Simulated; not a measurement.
**N on a two-dimensional sheet of GaAs of the honeycomb type: a line through an energy map**

One line of a two-coordinate grid on N on a two-dimensional sheet of GaAs of the honeycomb type (2 atoms of substrate and one adsorbate in a 1 × 1 cell): height of N3 above the plane of Ga1 is varied, at position of N3 along the first surface vector, from above Ga1 = 2.01 Å.

Computed with an electronic-structure code (DFT PBE+D3(BJ), scalar-relativistic, plane waves, PAW, unless a step's input says otherwise).

3 further runs of the same task are left out: 3 set aside as unsound or not needed. Runs told in other sessions of the task aren't counted.

### Step 1. The starting structure

It takes space group Cm (No. 8, monoclinic). The conventional cell has a = 6.970 Å, b = 4.024 Å, c = 17.588 Å, α = 90.00°, β = 90.00°, γ = 90.00°. Ga (site symmetry m) has 2 N at 2.07 Å and 3 As at 2.40 Å in its first shell of neighbours. As (site symmetry m) is surrounded by 1 N at 1.57 Å and 3 Ga at 2.40 Å. N (site symmetry m) is surrounded by 1 As at 1.57 Å and 2 Ga at 2.07 Å.

Coordinates:

```cif
data_structure
_symmetry_space_group_name_H-M 'Cm'
_symmetry_Int_Tables_number 8
_cell_length_a 6.9700
_cell_length_b 4.0242
_cell_length_c 17.5876
_cell_angle_alpha 90.000
_cell_angle_beta 90.000
_cell_angle_gamma 90.000
_cell_volume 493.31
loop_
_atom_site_label
_atom_site_type_symbol
_atom_site_symmetry_multiplicity
_atom_site_Wyckoff_symbol
_atom_site_fract_x
_atom_site_fract_y
_atom_site_fract_z
_atom_site_occupancy
Ga1 Ga 2 a 0.33333 0.00000 0.26084 1
As1 As 2 a 0.16667 0.50000 0.22743 1
N1 N 2 a 0.33333 0.50000 0.28757 1
```

This is the geometry of the first run shown, built on a cell relaxed beforehand with the same method.

### Step 2. The scan

Atoms count from 1 in the order of the input.

N is moved along a line over the surface and along the normal, above a rigid substrate.

First coordinate, position of N3 along the first surface vector, from above Ga1: 6 values from 0.00 to 3.35 Å, periodic. Second coordinate, height of N3 above the plane of Ga1: 8 values from 0.47 to 3.69 Å.

Nothing else is relaxed. Points are written as (first, second).

### Step 3. Grid point (2.01 Å, 0.47 Å)

The cell repeats along c, and a dipole correction in the vacuum removes the field between the copies.

Input file input.yaml:

```yaml
crystal:
  lattice:
    - [4.0241507487, 0.0, 0.0]
    - [-2.0120753743, 3.485016777, 0.0]
    - [0.0, 0.0, 17.5876032423]
  atoms:
    - { symbol: Ga, position: [0.3333333333, 0.6666666667, 0.2608430028] }
    - { symbol: As, position: [0.6666666667, 0.3333333333, 0.2274329222] }
    - { symbol: "N", position: [0.8333333333, 0.6666666667, 0.2875663712], spin: 3.0 }
basis:
  ecutwfc: 420
kpoints:
  mp_grid: { grid: [9, 9, 1] }
hamiltonian:
  xc: pbe
  pseudopotentials: { kind: paw, paw: { folder: soft_1 } }
  dispersion: d3bj
scf:
  occupations: { method: gaussian, width: 0.05 }
output:
  forces: true
  eigenvalues: true
  populations: true
  write_density: true
  write_potential: true
  elf: true
  volumetric_format: npy
magnetization:
  spin_polarized: true
efield:
  axis: 3
  dipole_correction: true
  ramp_width: 0.04
```

Command:

```console
> dft run input.yaml --threads 1 --pin off --max-ram 3072MiB --backend cpu --events-out ev --progress --plain --runs-dir out
```

What it wrote, cut to the lines that bear on the results:

```text
Warning: RAYON_NUM_THREADS=1 ignored (pool sized by the plan → 1); use --threads N
[...]
Pseudopotentials: kind: paw
Pseudopotential: Ga, paw, valence charge 13, recommended cutoff 420 eV (normal), <dir>
Pseudopotential: As, paw, valence charge 15, recommended cutoff 420 eV (normal), <dir>
Pseudopotential: N, paw, valence charge 5, recommended cutoff 420 eV (normal), <dir>
Functional definition: PBE
[...]
Crystal: 3 atoms, lattice volume = 246.653 Å³
Basis set: ecut = 420 eV, 4883 PW (Γ), exchange–correlation on 54×54×240 points (8 copies of the dense FFT grid, shifted against one another)
Bands: 22, of which v1, the nominal top of the filled ones, is band 17 counted from 1 (16 counted from 0)
Symmetry: 2 space group operations
k-points: 25 of 81 (time reversal used)
[...]
Starting moments: Σ|m| = 3 μB on 1 of 3 sites
[...]
SCF iter   1: F=—  HF=-9019.299144 eV  |F-HF|=—  |Δ(HF+E_count)|=         —  Δρ=5.91e-2 (↑1.55e-2 ↓5.91e-2)  dr2=9.39e0  dr2_m=2.67e0  M=0.856 μB ∫|m|=1.062 μB  β_m=0.30  ethr=3.10e-3  p=0.000 e·Å  D=1.51e-6 V/Å  ΔV_dip=-0.00 eV  dr2_dipole=1.07e-1  V_vac-E_F(+/−)=6.21/6.21 eV  ⟨swp⟩=7.4  [...]
spin=Collinear: LDOS preconditioning applied to the charge; magnetization (m = ρ↑ − ρ↓) channel mixes plain (no charge-response kernel on spin).
[...]
spin-set hold released at iteration 7 (site moments contracting): the magnetisation degrees of freedom join the quasi-Newton model from the next iteration; the mixer history was flushed
[...]
density mixer auto → msr1: a metal under ldos (density of states about μ 0.75 of a free-electron gas's, 40 screened modes)
[...]
SCF iter  18: F=-9019.244493 eV  HF=-9019.244493 eV  |F-HF|=2.52e-9  |Δ(HF+E_count)|=   8.22e-9  Δρ=3.08e-7 (↑3.08e-7 ↓2.05e-7)  dr2=2.98e-10  dr2_m=1.09e-10  M=0.457 μB ∫|m|=0.469 μB  ethr=6.25e-12  p=-0.033 e·Å  D=-2.45e-2 V/Å  ΔV_dip=0.43 eV  dr2_dipole=9.00e-12  [...]
WARN: The output density's exchange-correlation potential varies sharply where the density is thin. Do not read a vacuum level from v_tot or v_xc, or from such a field of the output density. On a cell that repeats whose density bears no net charge and no dipole along the vacuum's axis use [...]
SCF converged after 18 iterations
Magnetization: 0.4568 μB (16.7284 up, 16.2716 down)
Absolute magnetization: 0.4691 μB (∫|ρ↑−ρ↓|, with the PAW one-centre terms)
Spin contamination: 0.0025 ħ² per cell (⟨S²⟩ above its minimum at these occupations)
Per-site moments (μB) at R_I (Å): [(0.023264382774766935, 0.85232395759087), (0.016330874129519574, 0.6480330437026076), (0.13220751306855738, 0.6480330437026076)]
Free energy (F): -9019.244493 eV
[...]
E sigma→0 (E₀):  -9019.243121 eV
Entropy (-TS):   -0.002743 eV (-0.914 meV/atom)
Fermi energy:    -1.865703 eV
Dipole field:    D = -0.024488 V/Å  (p = -0.033379 e·Å, saw-weighted, corrected)
Work function:   Φ+ = 4.7800 eV   Φ− = 4.3493 eV
Levels:          The Fermi level and band energies are counted from a zero that moves with the ramp; work functions are not
[...]
--- Forces (eV/Å), atoms counted from 1 ---
  atom   1  Ga     0.00000000     0.51285497     0.93174644
  atom   2  As    -0.00000000    -7.73888701    -8.40087145
  atom   3  N      0.00000000     7.22603963     7.46911405
[...]
--- Band table (eV; the first three rows and the last of 50) ---
[... band rows left out ...]
[...]
--- Löwdin populations: 3 sites ---
  site symbol       q [e]    m [muB]
     0     Ga     12.7242     0.0666
     1     As     14.4026     0.1510
     2      N      5.6919     0.2258
  spilling = 0.005494 (of n_electrons = 33.000000)
```

It took 48 s on 1 thread of Arm Neoverse V2, shared host; peak memory 0.54 GiB.

From the log: work function 4.78 eV (top face), 4.35 eV (bottom face); dipole along +c -0.033 e·Å per cell.

By site:

```csv
atom,moment in the atom's sphere (μB),Löwdin electrons
Ga1,0.02,12.72
As2,0.02,14.40
N3,0.13,5.69
```

The Löwdin counts miss 0.18 of the 33 electrons, which the atomic orbitals do not span, so they are no charges.

The maps below are laid out on this run's own conventional cell (a, b, c = 6.970, 4.024, 17.588 Å).

Density in a lattice plane of the grid's cell (edges 6.97 and 17.59 Å, at 0.000 of the third edge), which holds Ga and As and N.

Ten even steps from ' ' (0.00 e/Å³) to '@' (19.45 e/Å³):
```
                    
                    
                    
      ::            
      ==..  ::@@    
  ....              
                    
                    
                    
                    
                    
                    
                    
                    
                    
                    
                    
                    
                    
                    
```
Columns run along the first of these edges and rows up along the second, over one cell in 10 and 20 even steps from the bottom left corner. Atoms in the plane (fractional): Ga at (0.67, 0.74), As at (0.33, 0.77), N at (0.17, 0.71).

ELF in the same plane.

Values, 12 rows by 6 columns:
```
0.00 0.03 0.17 0.02 0.01 0.01
0.01 0.46 0.83 0.41 0.27 0.23
0.16 0.78 0.16 0.66 0.15 0.44
0.32 0.87 0.25 0.16 0.27 0.11
0.00 0.05 0.01 0.00 0.01 0.00
0.00 0.00 0.00 0.00 0.00 0.00
0.00 0.00 0.00 0.00 0.00 0.00
0.00 0.00 0.00 0.00 0.00 0.00
0.00 0.00 0.00 0.00 0.00 0.00
0.00 0.00 0.00 0.00 0.00 0.00
0.00 0.00 0.00 0.00 0.00 0.00
0.00 0.00 0.00 0.00 0.00 0.00
```
Columns run along the first of these edges and rows up along the second, over one cell in 6 and 12 even steps from the bottom left corner. Atoms in the plane (fractional): Ga at (0.67, 0.74), As at (0.33, 0.77), N at (0.17, 0.71).

Both are smooth fields of the valence electrons: close to the nuclei they are not physical.

Spin density (up less down) in a lattice plane of the grid's cell (edges 6.97 and 17.59 Å, at 0.000 of the third edge), which holds Ga and As and N.

Ten even steps from '0' (0.00 e/Å³) to '9' (0.24 e/Å³):
```
0000000000
0000000000
0001000000
0001000000
0210010000
0090000000
0000000000
0000000000
0000000000
0000000000
0000000000
0000000000
0000000000
0000000000
0000000000
0000000000
0000000000
0000000000
0000000000
0000000000
```
Columns run along the first of these edges and rows up along the second, over one cell in 10 and 20 even steps from the bottom left corner. Atoms in the plane (fractional): Ga at (0.67, 0.74), As at (0.33, 0.77), N at (0.17, 0.71).

The highest ELF values outside the cores: 0.89 beside N, off the lines to its neighbours, 0.7 Å from N; 0.85 beside As, off the lines to its neighbours, 1.3 Å from As; 0.82 on the N–As line, 0.6 Å from N.

### Step 4. The run at (2.01 Å, 0.88 Å)

Edit input.yaml of step 3 so:

```diff
@@ -8,3 +8,3 @@
     - { symbol: As, position: [0.6666666667, 0.3333333333, 0.2274329222] }
-    - { symbol: "N", position: [0.8333333333, 0.6666666667, 0.2875663712], spin: 3.0 }
+    - { symbol: "N", position: [0.8333333333, 0.6666666667, 0.3108782457], spin: 3.0 }
 basis:
@@ -23,6 +23,2 @@
   populations: true
-  write_density: true
-  write_potential: true
-  elf: true
-  volumetric_format: npy
 magnetization:
```

Command:

```console
> dft run input.yaml --threads 1 --pin off --max-ram 3072MiB --backend cpu --events-out ev --progress --plain --runs-dir out
```

What it wrote, cut to the lines that bear on the results:

```text
Warning: RAYON_NUM_THREADS=1 ignored (pool sized by the plan → 1); use --threads N
[...]
[... 5 set-up lines as earlier in the session ...]
[...]
Crystal: 3 atoms, lattice volume = 246.653 Å³
Basis set: ecut = 420 eV, 4883 PW (Γ), exchange–correlation on 54×54×240 points (8 copies of the dense FFT grid, shifted against one another)
Bands: 22, of which v1, the nominal top of the filled ones, is band 17 counted from 1 (16 counted from 0)
[... 1 set-up line as earlier in the session ...]
k-points: 25 of 81 (time reversal used)
[...]
Starting moments: Σ|m| = 3 μB on 1 of 3 sites
[...]
Per-site moments (μB) at R_I (Å): [(0.0172884850336033, 0.9058905082959725), (0.029341030732503492, 0.7720851562879543), (0.32789012083645624, 0.7720851562879543)]
Free energy (F): -9020.388402 eV
[...]
E sigma→0 (E₀):  -9020.386584 eV
Entropy (-TS):   -0.003636 eV (-1.212 meV/atom)
Fermi energy:    -2.485124 eV
Dipole field:    D = -0.094142 V/Å  (p = -0.128324 e·Å, saw-weighted, corrected)
Work function:   Φ+ = 6.0761 eV   Φ− = 4.4204 eV
Levels:          The Fermi level and band energies are counted from a zero that moves with the ramp; work functions are not
[...]
--- Forces (eV/Å), atoms counted from 1 ---
  atom   1  Ga     0.00000000     0.49666571     1.57287755
  atom   2  As    -0.00000000    -0.36087685    -1.12942723
  atom   3  N     -0.00000000    -0.13578578    -0.44346114
[...]
--- Band table (eV; the first three rows and the last of 50) ---
[... band rows left out ...]
[...]
--- Löwdin populations: 3 sites ---
  site symbol       q [e]    m [muB]
     0     Ga     12.6760     0.0193
     1     As     14.6178     0.1306
     2      N      5.5553     0.4835
  spilling = 0.004574 (of n_electrons = 33.000000)
```

Wall time 47 s (1 thread of Arm Neoverse V2, shared host); peak memory 0.54 GiB.

This gives work function 6.08 eV (top face), 4.42 eV (bottom face); dipole along +c -0.128 e·Å per cell.

### Step 5. Grid point (2.01 Å, 1.28 Å)

Edit input.yaml of step 4 so:

```diff
@@ -8,3 +8,3 @@
     - { symbol: As, position: [0.6666666667, 0.3333333333, 0.2274329222] }
-    - { symbol: "N", position: [0.8333333333, 0.6666666667, 0.3108782457], spin: 3.0 }
+    - { symbol: "N", position: [0.8333333333, 0.6666666667, 0.3336215379], spin: 3.0 }
 basis:
```

Command:

```console
> dft run input.yaml --threads 1 --pin off --max-ram 3072MiB --backend cpu --events-out ev --progress --plain --runs-dir out
```

What it wrote, cut to the lines that bear on the results:

```text
Warning: RAYON_NUM_THREADS=1 ignored (pool sized by the plan → 1); use --threads N
[...]
[... 5 set-up lines as earlier in the session ...]
[...]
Crystal: 3 atoms, lattice volume = 246.653 Å³
Basis set: ecut = 420 eV, 4883 PW (Γ), exchange–correlation on 54×54×240 points (8 copies of the dense FFT grid, shifted against one another)
Bands: 22, of which v1, the nominal top of the filled ones, is band 17 counted from 1 (16 counted from 0)
[... 1 set-up line as earlier in the session ...]
k-points: 25 of 81 (time reversal used)
[...]
Starting moments: Σ|m| = 3 μB on 1 of 3 sites
[...]
Per-site moments (μB) at R_I (Å): [(-0.004456607658552258, 0.9836933530820301), (0.027317991740309102, 0.9072584966074653), (0.7380953787382389, 0.9072584966074653)]
Free energy (F): -9019.760492 eV
[...]
E sigma→0 (E₀):  -9019.759709 eV
Entropy (-TS):   -0.001566 eV (-0.522 meV/atom)
Fermi energy:    -2.553712 eV
Dipole field:    D = -0.119094 V/Å  (p = -0.162336 e·Å, saw-weighted, corrected)
Work function:   Φ+ = 6.3797 eV   Φ− = 4.2852 eV
Levels:          The Fermi level and band energies are counted from a zero that moves with the ramp; work functions are not
[...]
--- Forces (eV/Å), atoms counted from 1 ---
  atom   1  Ga     0.00000000     0.38623556     1.85189099
  atom   2  As     0.00000000     0.44667904     0.37558951
  atom   3  N     -0.00000000    -0.83290445    -2.22744154
[...]
--- Band table (eV; the first three rows and the last of 50) ---
[... band rows left out ...]
[...]
--- Löwdin populations: 3 sites ---
  site symbol       q [e]    m [muB]
     0     Ga     12.6883    -0.0596
     1     As     14.8035     0.0618
     2      N      5.3919     0.9551
  spilling = 0.003525 (of n_electrons = 33.000000)
```

Wall time 41 s (1 thread of Arm Neoverse V2, shared host); peak memory 0.54 GiB.

From the log: work function 6.38 eV (top face), 4.29 eV (bottom face); dipole along +c -0.162 e·Å per cell.

### Step 6. Grid point (2.01 Å, 1.69 Å)

Edit input.yaml of step 5 so:

```diff
@@ -8,3 +8,3 @@
     - { symbol: As, position: [0.6666666667, 0.3333333333, 0.2274329222] }
-    - { symbol: "N", position: [0.8333333333, 0.6666666667, 0.3336215379], spin: 3.0 }
+    - { symbol: "N", position: [0.8333333333, 0.6666666667, 0.3569334125], spin: 3.0 }
 basis:
```

Command:

```console
> dft run input.yaml --threads 1 --pin off --max-ram 3072MiB --backend cpu --events-out ev --progress --plain --runs-dir out
```

What it wrote, cut to the lines that bear on the results:

```text
[...]
SCF converged after 18 iterations
Magnetization: 1.5090 μB (17.2545 up, 15.7455 down)
Absolute magnetization: 1.8456 μB (∫|ρ↑−ρ↓|, with the PAW one-centre terms)
Spin contamination: 0.0881 ħ² per cell (⟨S²⟩ above its minimum at these occupations)
Per-site moments (μB) at R_I (Å): [(0.0026206426242235707, 0.9885558255471409), (-0.030858096868241026, 0.9885558255471409), (1.4120620459068967, 1.054658439907398)]
Free energy (F): -9018.780175 eV
[...]
E sigma→0 (E₀):  -9018.779770 eV
Entropy (-TS):   -0.000810 eV (-0.270 meV/atom)
Fermi energy:    -2.455048 eV
Dipole field:    D = -0.120929 V/Å  (p = -0.164837 e·Å, saw-weighted, corrected)
Work function:   Φ+ = 6.3177 eV   Φ− = 4.1908 eV
Levels:          The Fermi level and band energies are counted from a zero that moves with the ramp; work functions are not
[...]
--- Forces (eV/Å), atoms counted from 1 ---
  atom   1  Ga     0.00000000     0.08153311     1.79509739
  atom   2  As     0.00000000     0.46156750     0.30815001
  atom   3  N     -0.00000000    -0.54310660    -2.10323879
[...]
--- Band table (eV; the first three rows and the last of 50) ---
  k-point 0 ↑: bands = ["-38.2955", "-38.2906", "-38.2741", "-38.2274", "-38.2198", "-17.6882", "-17.6471", "-17.6238", "-17.5517", "-17.5436", "-16.4090", "-14.1397", "-5.9549", "-4.5930", "-4.5661", "-4.0437", "-2.9577", "-2.8771", "-1.8026", "1.1939", "1.8167", "2.0255"]
[...]
--- Löwdin populations: 3 sites ---
  site symbol       q [e]    m [muB]
     0     Ga     12.7496    -0.0482
     1     As     14.9092    -0.0981
     2      N      5.2493     1.6506
  spilling = 0.002782 (of n_electrons = 33.000000)
```

Run time: 40 s. Hardware: 1 thread of Arm Neoverse V2, shared host; peak memory 0.54 GiB.

This gives work function 6.32 eV (top face), 4.19 eV (bottom face); dipole along +c -0.165 e·Å per cell.

### Step 7. Grid point (2.01 Å, 2.09 Å)

Edit input.yaml of step 6 so:

```diff
@@ -8,3 +8,3 @@
     - { symbol: As, position: [0.6666666667, 0.3333333333, 0.2274329222] }
-    - { symbol: "N", position: [0.8333333333, 0.6666666667, 0.3569334125], spin: 3.0 }
+    - { symbol: "N", position: [0.8333333333, 0.6666666667, 0.3796767047], spin: 3.0 }
 basis:
```

Command:

```console
> dft run input.yaml --threads 1 --pin off --max-ram 3072MiB --backend cpu --events-out ev --progress --plain --runs-dir out
```

What it wrote, cut to the lines that bear on the results:

```text
[...]
SCF converged after 19 iterations
Magnetization: 2.8495 μB (17.9247 up, 15.0753 down)
Absolute magnetization: 2.8839 μB (∫|ρ↑−ρ↓|, with the PAW one-centre terms)
Spin contamination: 0.0420 ħ² per cell (⟨S²⟩ above its minimum at these occupations)
Per-site moments (μB) at R_I (Å): [(0.010440883425980691, 0.9885558255471409), (0.0946324713778679, 0.9885558255471409), (2.405337512115462, 1.19671555900293)]
Free energy (F): -9018.334395 eV
[...]
E sigma→0 (E₀):  -9018.332644 eV
Entropy (-TS):   -0.003502 eV (-1.167 meV/atom)
Fermi energy:    -2.749991 eV
Dipole field:    D = -0.051736 V/Å  (p = -0.070521 e·Å, saw-weighted, corrected)
Work function:   Φ+ = 6.0586 eV   Φ− = 5.1487 eV
Levels:          The Fermi level and band energies are counted from a zero that moves with the ramp; work functions are not
[...]
--- Forces (eV/Å), atoms counted from 1 ---
  atom   1  Ga     0.00000000     0.02506565     0.44513134
  atom   2  As    -0.00000000    -0.14683276    -0.30148717
  atom   3  N      0.00000000     0.12177922    -0.14365302
[...]
--- Band table (eV; the first three rows and the last of 50) ---
  k-point 0 ↑: bands = ["-37.7779", "-37.7747", "-37.7644", "-37.7610", "-37.7577", "-17.6027", "-17.5167", "-17.5100", "-17.4582", "-17.4567", "-16.8254", "-14.2903", "-6.2321", "-5.0724", "-4.9508", "-4.1296", "-3.2408", "-3.2126", "-1.9400", "1.2821", "1.9542", "1.9739"]
[...]
--- Löwdin populations: 3 sites ---
  site symbol       q [e]    m [muB]
     0     Ga     12.7876    -0.0234
     1     As     15.0156     0.2134
     2      N      5.1207     2.6560
  spilling = 0.002306 (of n_electrons = 33.000000)
```

It took 40 s on 1 thread of Arm Neoverse V2, shared host; peak memory 0.54 GiB.

Read from this run: work function 6.06 eV (top face), 5.15 eV (bottom face); dipole along +c -0.071 e·Å per cell.

### Step 8. Grid point (2.01 Å, 2.49 Å)

Edit input.yaml of step 7 so:

```diff
@@ -8,3 +8,3 @@
     - { symbol: As, position: [0.6666666667, 0.3333333333, 0.2274329222] }
-    - { symbol: "N", position: [0.8333333333, 0.6666666667, 0.3796767047], spin: 3.0 }
+    - { symbol: "N", position: [0.8333333333, 0.6666666667, 0.4024199969], spin: 3.0 }
 basis:
```

Command:

```console
> dft run input.yaml --threads 1 --pin off --max-ram 3072MiB --backend cpu --events-out ev --progress --plain --runs-dir out
```

What it wrote, cut to the lines that bear on the results:

```text
Warning: RAYON_NUM_THREADS=1 ignored (pool sized by the plan → 1); use --threads N
[...]
[... 5 set-up lines as earlier in the session ...]
[...]
Crystal: 3 atoms, lattice volume = 246.653 Å³
Basis set: ecut = 420 eV, 4883 PW (Γ), exchange–correlation on 54×54×240 points (8 copies of the dense FFT grid, shifted against one another)
Bands: 22, of which v1, the nominal top of the filled ones, is band 17 counted from 1 (16 counted from 0)
[... 1 set-up line as earlier in the session ...]
k-points: 25 of 81 (time reversal used)
[...]
Starting moments: Σ|m| = 3 μB on 1 of 3 sites
[...]
Per-site moments (μB) at R_I (Å): [(0.0040196993635685015, 0.9885558255471409), (0.08052457226151377, 0.9885558255471409), (2.650815476330539, 1.320550786212125)]
Free energy (F): -9018.298787 eV
[...]
E sigma→0 (E₀):  -9018.298787 eV
Fermi energy:    -2.585642 eV
Dipole field:    D = -0.028421 V/Å  (p = -0.038741 e·Å, saw-weighted, corrected)
Work function:   Φ+ = 5.6742 eV   Φ− = 5.1744 eV
Levels:          The Fermi level and band energies are counted from a zero that moves with the ramp; work functions are not
[...]
--- Forces (eV/Å), atoms counted from 1 ---
  atom   1  Ga     0.00000000     0.02570587     0.22680888
  atom   2  As    -0.00000000    -0.07996020    -0.09313338
  atom   3  N      0.00000000     0.05423766    -0.13368476
[...]
--- Band table (eV; the first three rows and the last of 50) ---
[... band rows left out ...]
[...]
--- Löwdin populations: 3 sites ---
  site symbol       q [e]    m [muB]
     0     Ga     12.8105    -0.0279
     1     As     15.0573     0.1891
     2      N      5.0635     2.8382
  spilling = 0.002082 (of n_electrons = 33.000000)
```

Wall time 37 s (1 thread of Arm Neoverse V2, shared host); peak memory 0.54 GiB.

This gives gap on the mesh 0.49 eV (a mesh can miss band crossings, so it may be none); dipole along +c -0.039 e·Å per cell.

(Part 1 of 2 ends here.)
